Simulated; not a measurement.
# SrTl: a trial structure relaxed, part 3 of 3

The task: take a trial cell of SrTl to zero force and stress.

DFT PBE, scalar-relativistic, plane waves, PAW. Earlier steps stand in the parts before.

### Step 4. Full relaxation

The end of the coarse run is the new start.

Input file input.yaml:

```yaml
crystal:
  lattice:
    - [4.8018361436, 0.0, 0.0]
    - [0.0, 4.8018361436, 0.0]
    - [0.0, 0.0, 23.8]
  atoms:
    - { symbol: Sr, position: [0.0, 0.0, 0.2941176471] }
    - { symbol: Tl, position: [0.5, 0.5, 0.2941176471] }
  periodic: [true, true, false]
basis:
  ecutwfc: 420
kpoints:
  mp_grid: { grid: [12, 12, 1] }
hamiltonian:
  xc: pbe
scf:
  occupations: { method: gaussian, width: 0.1 }
output:
  forces: true
  stress: true
  eigenvalues: true
  write_density: true
  write_potential: true
  elf: true
  volumetric_format: npy
relax:
  adjacent_minimum: "off"
  f_tol: 0.01
  max_steps: 80
  cell: { stress_2d_tol: 0.02 }
```

Launch:

```bash
$ dft run input.yaml --threads 1 --pin off --max-ram 2048MiB --backend cpu --events-out ev --progress --plain --runs-dir out
```

What it wrote, cut to the lines that bear on the results:

```text
Warning: RAYON_NUM_THREADS=1 ignored (pool sized by the plan → 1); use --threads N
[...]
Pseudopotentials: kind: paw
Pseudopotential: Sr, paw, valence charge 10, recommended cutoff 420 eV (normal), Sr.paw
Pseudopotential: Tl, paw, valence charge 13, recommended cutoff 420 eV (normal), Tl.paw
Functional definition: PBE
[...]
Crystal: 2 atoms, lattice volume = 548.772 Å³
[...]
--- Relaxed structure (3 steps of the walk, 3 accepted, 1 SCFs on fresh bases) ---
  F+E_penalty+E_count = -14987.56761388 eV   max|allowed force component| = 6.804e-30 eV/Å   (the final SCF, on the basis selected at the relaxed cell)
  cell:  # Å, volume = 546.1079 Å³
    - [4.790168008692279, 2.82395184931624e-35, 0.0]
    - [2.82395184931624e-35, 4.790168008692279, 0.0]
    - [0.0, 0.0, 23.8]
  atoms:
    - { symbol: Sr, position: [2.334604384520701e-45, -2.9182554806508763e-46, 0.29411764710000005] }
    - { symbol: Tl, position: [0.5, 0.5, 0.29411764710000005] }
```

Wall time 99 s (1 thread of Arm Neoverse V1, shared host); peak memory 0.75 GiB.

Step by step:

| step | energy from step 1 (eV/cell) | largest force component (eV/Å) | area (Å²) |
| --- | --- | --- | --- |
| 1 | 0.0000 | 0.0000 | 23.058 |
| 2 | -0.0001 | 0.0000 | 23.027 |
| 3 | -0.0002 | 0.0000 | 22.946 |
| 4 | -0.0002 | 0.0000 | 22.946 |

Step 1 is the start. The plane-wave basis is chosen anew at step 4, where the geometry repeats and the energy can jump.

|  | before | after |
| --- | --- | --- |
| a (Å) | 4.802 | 4.790 |
| b (Å) | 4.802 | 4.790 |
| γ (°) | 90.0 | 90.0 |
| area (Å²/atom) | 11.53 | 11.47 |
| thickness between outermost nuclei (Å) | 0.00 | 0.00 |
| shortest distance (Å) | 3.395 | 3.387 |
| layer group | p4/mmm (No. 61) | p4/mmm (No. 61) |

Density in a lattice plane of the grid's cell (edges 4.79 and 4.79 Å, at 0.294 of the third edge), which holds Sr and Tl.

Ten even steps from '0' (0.06 e/Å³) to '9' (9.10 e/Å³):
```
222210000000000000001222
222100000000000000000122
111000000000000000000011
000000000000000000000000
000000000000000000000000
000000000000000000000000
000000000012221000000000
000000000134443100000000
000000001246764210000000
000000001358985310000000
000000001246764210000000
000000000134443100000000
000000000012221000000000
000000000000000000000000
000000000000000000000000
000000000000000000000000
111000000000000000000011
222100000000000000000122
222210000000000000001222
112210000000000000001221
```
Columns run along the first of these edges and rows up along the second, over one cell in 24 and 20 even steps from the bottom left corner. Atoms in the plane (fractional): Sr at (0.00, 1.00), Tl at (0.50, 0.50).

ELF in the same plane.

Ten even steps from '0' (0.00) to '9' (0.85):
```
248997201244544210279984
789995101345554310159998
999862112445554421126899
887421124444444442112478
332111244444444444211123
101113444444444444431110
111234444443334444443211
333444444421112444444433
444554444300000344445544
555554444200000244445555
444554444300000344445544
333444444421112444444433
111234444443334444443211
101113444444444444431110
332111244444444444211123
887421124444444442112478
999862112445554421126899
789995101345554310159998
248997201244544210279984
006998311234543211389960
```
Columns run along the first of these edges and rows up along the second, over one cell in 24 and 20 even steps from the bottom left corner. Atoms in the plane (fractional): Sr at (0.00, 1.00), Tl at (0.50, 0.50).

Both are smooth fields of the valence electrons: close to the nuclei they are not physical.

Outside the cores ELF peaks at 0.45 between the atoms, 2.0 Å from Tl.

### Step 5. Results

What follows sums up all 3 parts. Changes of volume or cell count from the first structure of part 1.

```
                              quantity                                value
symmetry at the end (tolerance 0.05 Å)          layer group p4/mmm (No. 61)
                          relaxed cell  a = 4.790 Å, b = 4.790 Å, γ = 90.0°
                                  area                        11.47 Å²/atom
    thickness between outermost nuclei                               0.00 Å
              energy over the elements                        +0.41 eV/atom
                       gap on the mesh                         none (metal)
```

In words: The layer group p4/mmm (No. 61) is kept, and the area per atom shrinks by 17.3 % from the first guess. The formation energy is positive, so the separate elements lie lower. No finished test with a distortion of lower symmetry is shown, so the end may be a saddle point. Spin-orbit coupling is left out for Tl. 
